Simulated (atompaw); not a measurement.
**Cu: generating and testing a PAW (atompaw) potential**

Aim: build the potential from the settings below, then test how well it stands in for the atom: scattering, ghost states and the plane-wave cutoff that it needs.

Method: atompaw 4.2.0.5, PBE, scalar-relativistic.

### Step 1. The atom and the settings

Typed settings, in words:

| Property | Result |
| --- | --- |
| element | copper (Cu, Z = 29) |
| type | PAW |
| frozen core | [Ne] |
| valence charge | 19 |
| reference configuration | 3s2 3p6 3d10 4s1 4p0 |
| partial waves | 3s (bound): rc 0.80 bohr; 4s (bound): rc 1.10 bohr; 3p (bound): rc 0.95 bohr; 4p (bound, empty): rc 1.15 bohr; 3d (bound): rc 1.25 bohr; 3d channel at 1.55 Ry: rc 1.25 bohr |
| local potential | bessel scheme, radius 0.90 bohr |
| core correction | smooth core density matched at 1.25 bohr |
| augmentation charge | sinc compensation charge, radius 0.95 bohr; PAW radius 1.25 bohr; waves and projectors: modrrkj vanderbiltortho |

The nodes and maxima of the atom's own shells, from an earlier all-electron run, set the scale for the radii.

All-electron outer shells of the reference configuration (PBE, scalar-relativistic, ld1.x):

```csv
shell,level (eV),outermost node (bohr),outermost maximum (bohr)
2s,-1062.47,0.07,0.20
2p,-916.98,–,0.16
3s,-114.70,0.29,0.61
3p,-72.14,0.26,0.62
3d,-5.04,–,0.60
4s,-4.61,0.89,2.27
4p,-0.70,0.97,3.65
```

### Step 2. The generation run

Contents of Cu.input:

```
Cu 29
GGA-PBE scalarrelativistic loggrid 1500 logderivrange -10 5 376
4 4 3 0 0 0
4 0 1
4 1 0
0 0 0
c
c
v
v
c
v
v
v
2
1.25 0.95 0.90 1.25
n
n
y
1.55
n
modrrkj vanderbiltortho sinc
bessel
0.80
1.10
0.95
1.15
1.25
1.25
PWSCFOUT
UPFDX 0.0125d0 UPFXMIN -7.d0 UPFZMESH 29.d0
END
```

Run with:

```bash
$ atompaw < Cu.input > Cu.log
```

Output in the file Cu (summary file):

```text
 Completed calculations for Cu (AE)

 Exchange-correlation type: GGA, Perdew-Burke-Ernzerhof

 Radial integration grid is logarithmic 
 r0 =   2.8831811E-04 h =   8.3612251E-03   n =      1500 rmax =   8.0000000E+01

 Scalar relativistic calculation

 AEatom converged in  38 iterations
   nz     =  29.00
   delta  =       7.356348099159E-17

 All Electron Orbital energies:         
  n  l      occupancy      energy
  1  0      2.0000000E+00 -6.5054903E+02
  2  0      2.0000000E+00 -7.8090464E+01
  3  0      2.0000000E+00 -8.4306053E+00
  4  0      1.0000000E+00 -3.3883346E-01
  2  1      6.0000000E+00 -6.7396579E+01
  3  1      6.0000000E+00 -5.3024977E+00
  4  1      0.0000000E+00 -5.1232740E-02
  3  2      1.0000000E+01 -3.7034877E-01

 Total energy
   Total                    :    -3309.69835494030622

 ---
 Completed calculations for Cu (SC)

 Exchange-correlation type: GGA, Perdew-Burke-Ernzerhof

 Radial integration grid is logarithmic 
 r0 =   2.8831811E-04 h =   8.3612251E-03   n =      1500 rmax =   8.0000000E+01

 Scalar relativistic calculation

 SCatom converged in   1 iterations
   nz     =  29.00
   delta  =       6.677474238336E-17

 Valence Electron Orbital energies:         
  n  l      occupancy      energy
   3  0      2.0000000E+00 -8.4306053E+00
   4  0      1.0000000E+00 -3.3883346E-01
   3  1      6.0000000E+00 -5.3024977E+00
   4  1      0.0000000E+00 -5.1232740E-02
   3  2      1.0000000E+01 -3.7034877E-01

 Total energy
   Total                    :    -3309.69835494210110
   Valence                  :     -486.61144221567326

 PAW parameters: 
       lmax =            2
         rc =    1.2539160165281618     
        irc =         1003
   rc_shape =   0.95149388145802449     
    rc_vloc =   0.90492341555526423     
    rc_core =    1.2539160165281618     
   Vloc: truncated form - Vps(r)=A.sin(qr)/r for r<rc
   Projector type: modified RKKJ projectors + Vanderbilt ortho.
   Sinc^2 compensation charge shape zeroed at   9.5149E-01

 Number of basis functions     6
 No.   n  nodes  l      Energy         Cp coeff         Occ
  1    3    2    0   -0.8430605E+01  0.8892440E+01  0.2000000E+01
  2    4    3    0   -0.3388335E+00  0.4448259E+02  0.1000000E+01
  3    3    1    1   -0.5302498E+01 -0.1470036E+01  0.6000000E+01
  4    4    2    1   -0.5123274E-01 -0.2088785E+03  0.0000000E+00
  5    3    0    2   -0.3703488E+00  0.6883910E+00  0.1000000E+02
  6  999    1    2    0.1550000E+01  0.3100036E-04  0.0000000E+00

 Eigenvalues of overlap operator (in the basis of projectors):
    1        2.39053251E-03
    2        8.33655911E-01
    3        1.07554112E+00
    4        1.76095324E+00
    5        4.19393145E+02
    6        7.43860523E+03

 Orbital leakage outside PAW augmentation regions
   orb  is_core?  %out_of_sphere
   1 0    T           0.00
   2 0    T           0.00
   3 0    F           4.02
   4 0    F          96.41
   2 1    T           0.00
   3 1    F           6.85
   4 1    F          99.23
   3 2    F          27.12

 Summary of PAW energies
   Total valence energy     :   -486.61503369888874
   Smooth energy            :    226.09835920556563
   One center               :   -712.71339290445439
   Smooth kinetic           :    115.47669610670482
   Vloc energy              :     34.53901103188780
   Smooth exch-corr         :    -25.63721511859016
   One-center xc            :   -109.43001904181043
```

It took 3.7 s on 1 thread of AMD EPYC 9R45, shared host.

All-electron and pseudo partial waves u(r) = r·R(r), from the program's wave files:

| r (bohr) | 3s AE | 3s PS | 4p AE | 4p PS |
| --- | --- | --- | --- | --- |
| 0.048 | 0.2528 | 0.1848 | 0.0366 | -0.0015 |
| 0.096 | -0.3565 | 0.3660 | 0.0706 | -0.0060 |
| 0.144 | -0.6846 | 0.5402 | 0.0721 | -0.0132 |
| 0.192 | -0.6444 | 0.7041 | 0.0483 | -0.0225 |
| 0.240 | -0.3704 | 0.8546 | 0.0119 | -0.0335 |
| 0.288 | 0.0003 | 0.9889 | -0.0271 | -0.0453 |
| 0.337 | 0.3818 | 1.1068 | -0.0630 | -0.0576 |
| 0.385 | 0.7067 | 1.2015 | -0.0913 | -0.0689 |
| 0.433 | 0.9618 | 1.2744 | -0.1115 | -0.0788 |
| 0.481 | 1.1430 | 1.3243 | -0.1237 | -0.0866 |
| 0.529 | 1.2564 | 1.3514 | -0.1286 | -0.0918 |
| 0.577 | 1.3124 | 1.3560 | -0.1273 | -0.0940 |
| 0.625 | 1.3228 | 1.3393 | -0.1209 | -0.0928 |
| 0.673 | 1.2986 | 1.3032 | -0.1104 | -0.0883 |
| 0.721 | 1.2497 | 1.2504 | -0.0967 | -0.0805 |
| 0.769 | 1.1841 | 1.1841 | -0.0808 | -0.0697 |
| 0.817 | 1.1083 | 1.1083 | -0.0633 | -0.0563 |
| 0.865 | 1.0270 | 1.0270 | -0.0446 | -0.0406 |
| 0.913 | 0.9441 | 0.9441 | -0.0253 | -0.0233 |
| 0.962 | 0.8605 | 0.8605 | -0.0052 | -0.0044 |
| 1.010 | 0.7813 | 0.7813 | 0.0145 | 0.0147 |
| 1.058 | 0.7061 | 0.7061 | 0.0340 | 0.0341 |
| 1.106 | 0.6356 | 0.6356 | 0.0533 | 0.0533 |
| 1.154 | 0.5702 | 0.5702 | 0.0722 | 0.0722 |
| 1.202 | 0.5101 | 0.5101 | 0.0906 | 0.0906 |
| 1.250 | 0.4551 | 0.4551 | 0.1085 | 0.1085 |

### Step 3. Does it scatter like the atom?

Taken from the files of the generation run. The phase is arctan(r·u′/u) with u = r·R, unwrapped, with energies in Ry. A pole is an energy at which the radial function vanishes at the test radius. The pseudo phase is shifted by a multiple of π to meet the all-electron one at the reference energy. Levels narrower than the energy grid can be missing from the poles. The last column is the largest difference on the grid between −1 and +1 Ry.

| channel | radius (bohr) | reference (Ry) | poles AE | poles PS | window around the reference with phases within 0.05 rad (Ry) | largest difference near zero (rad) |
| --- | --- | --- | --- | --- | --- | --- |
| s | 1.25 | -0.34 | -7.29 | -7.29 | the whole range | 0.000 |
| p | 1.25 | -0.05 | -3.88 | -3.88 | the whole range | 0.000 |
| d | 1.25 | -0.37 | 1.58 | -0.05 | -0.4 to -0.4 | 0.927 |

Phases (rad) along the scan:

| E (Ry) | d AE | d PS | s AE | s PS |
| --- | --- | --- | --- | --- |
| -10.00 | 1.319 | 1.328 | 0.816 | 0.816 |
| -9.52 | 1.313 | 1.323 | 0.367 | 0.367 |
| -9.04 | 1.306 | 1.317 | -0.556 | -0.556 |
| -8.56 | 1.298 | 1.311 | -1.164 | -1.164 |
| -8.08 | 1.289 | 1.305 | -1.405 | -1.405 |
| -7.60 | 1.280 | 1.298 | -1.523 | -1.523 |
| -7.12 | 1.269 | 1.290 | -1.592 | -1.592 |
| -6.64 | 1.256 | 1.282 | -1.639 | -1.639 |
| -6.16 | 1.242 | 1.273 | -1.674 | -1.674 |
| -5.68 | 1.226 | 1.263 | -1.702 | -1.702 |
| -5.20 | 1.207 | 1.252 | -1.725 | -1.725 |
| -4.72 | 1.184 | 1.240 | -1.746 | -1.745 |
| -4.24 | 1.156 | 1.226 | -1.764 | -1.764 |
| -3.76 | 1.119 | 1.209 | -1.782 | -1.782 |
| -3.28 | 1.071 | 1.190 | -1.799 | -1.799 |
| -2.80 | 1.004 | 1.165 | -1.817 | -1.817 |
| -2.32 | 0.903 | 1.133 | -1.834 | -1.834 |
| -1.84 | 0.736 | 1.087 | -1.852 | -1.852 |
| -1.36 | 0.426 | 1.006 | -1.871 | -1.871 |
| -0.88 | -0.135 | 0.791 | -1.892 | -1.892 |
| -0.40 | -0.767 | -0.649 | -1.915 | -1.915 |
| 0.08 | -1.154 | -1.672 | -1.939 | -1.939 |
| 0.56 | -1.360 | -1.851 | -1.967 | -1.967 |
| 1.04 | -1.481 | -1.938 | -1.998 | -1.998 |
| 1.52 | -1.562 | -2.002 | -2.034 | -2.034 |
| 2.00 | -1.622 | -2.062 | -2.076 | -2.076 |
| 2.48 | -1.669 | -2.124 | -2.125 | -2.125 |
| 2.96 | -1.708 | -2.194 | -2.185 | -2.185 |
| 3.44 | -1.744 | -2.277 | -2.258 | -2.257 |
| 3.92 | -1.777 | -2.377 | -2.348 | -2.347 |
| 4.40 | -1.810 | -2.502 | -2.460 | -2.459 |
| 4.88 | -1.843 | -2.659 | -2.602 | -2.600 |

### Step 4. Cutoff and ghost test in a Bessel basis

A separate test, outside the generator: the pseudo-atom's Hamiltonian at the reference potential is diagonalised in spherical Bessel functions j_l(qr) that vanish at 20 bohr, with q² up to the cutoff.

All-electron valence levels (Ry): 3s -8.4306, 4s -0.3388, 3p -5.3025, 4p -0.0512, 3d -0.3703. The lowest levels of each channel (Ry) by cutoff; the last column sums, over occupied levels, occupation times the distance from the level at 400 Ry. A positive value at high cutoff is not a bound level.

| cutoff (Ry) | s #1 | s #2 | p #1 | p #2 | d #1 | f #1 | Σ f·Δε (mRy) |
| --- | --- | --- | --- | --- | --- | --- | --- |
| 8 | -6.3722 | -0.2127 | -0.4437 | 0.0196 | 0.0626 | 0.1119 | 37725.0 |
| 21 | -8.2576 | -0.3241 | -1.9316 | -0.0147 | 0.0051 | 0.1119 | 24341.1 |
| 45 | -8.4234 | -0.3387 | -5.1410 | -0.0506 | -0.3510 | 0.1119 | 1177.7 |
| 80 | -8.4294 | -0.3388 | -5.3006 | -0.0511 | -0.3693 | 0.1119 | 24.3 |
| 110 | -8.4302 | -0.3388 | -5.3015 | -0.0511 | -0.3702 | 0.1119 | 8.6 |
| 140 | -8.4304 | -0.3388 | -5.3023 | -0.0511 | -0.3703 | 0.1119 | 2.6 |
| 200 | -8.4306 | -0.3388 | -5.3025 | -0.0511 | -0.3704 | 0.1119 | 0.6 |
| 260 | -8.4306 | -0.3388 | -5.3025 | -0.0511 | -0.3704 | 0.1119 | 0.2 |
| 400 | -8.4306 | -0.3388 | -5.3025 | -0.0511 | -0.3704 | 0.1119 | 0.0 |

The sum stays within 10 mRy from 110 Ry and within 1 mRy from 200 Ry. The sum leaves out empty levels, which can need more. Ghost test: no level below the all-electron spectrum of its channel (s, p, d, f tested).

### Step 5. Results

| quantity | value |
| --- | --- |
| cutoffs for 10 and 1 mRy, occupied levels | 110 Ry and 200 Ry |
| bound ghosts | none found |
| largest phase difference near zero energy, channels read | 0.927 rad |
| lowest eigenvalue of the overlap (Bessel basis) | 0.120 (d) |
| share of valence orbitals outside the PAW sphere | 3s 4 %, 4s 96 %, 3p 7 %, 4p 99 %, 3d 27 % |
| UPF file | written |

What this shows: By its cutoff, 110 Ry for the looser tolerance, it is hard. The slowest occupied level is 3p: taken alone it needs 120 Ry to come within 1 mRy, against 90 Ry for 3s. No bound ghost shows below the valence levels. Of the channels read, d scatters worst near zero energy, by up to 0.93 rad (at the energies tabulated). In the d channel the atom's pole at 1.58 Ry sits lower, at -0.05 Ry, in the pseudo curve. These are tests on the free atom; a crystal test is still owed.
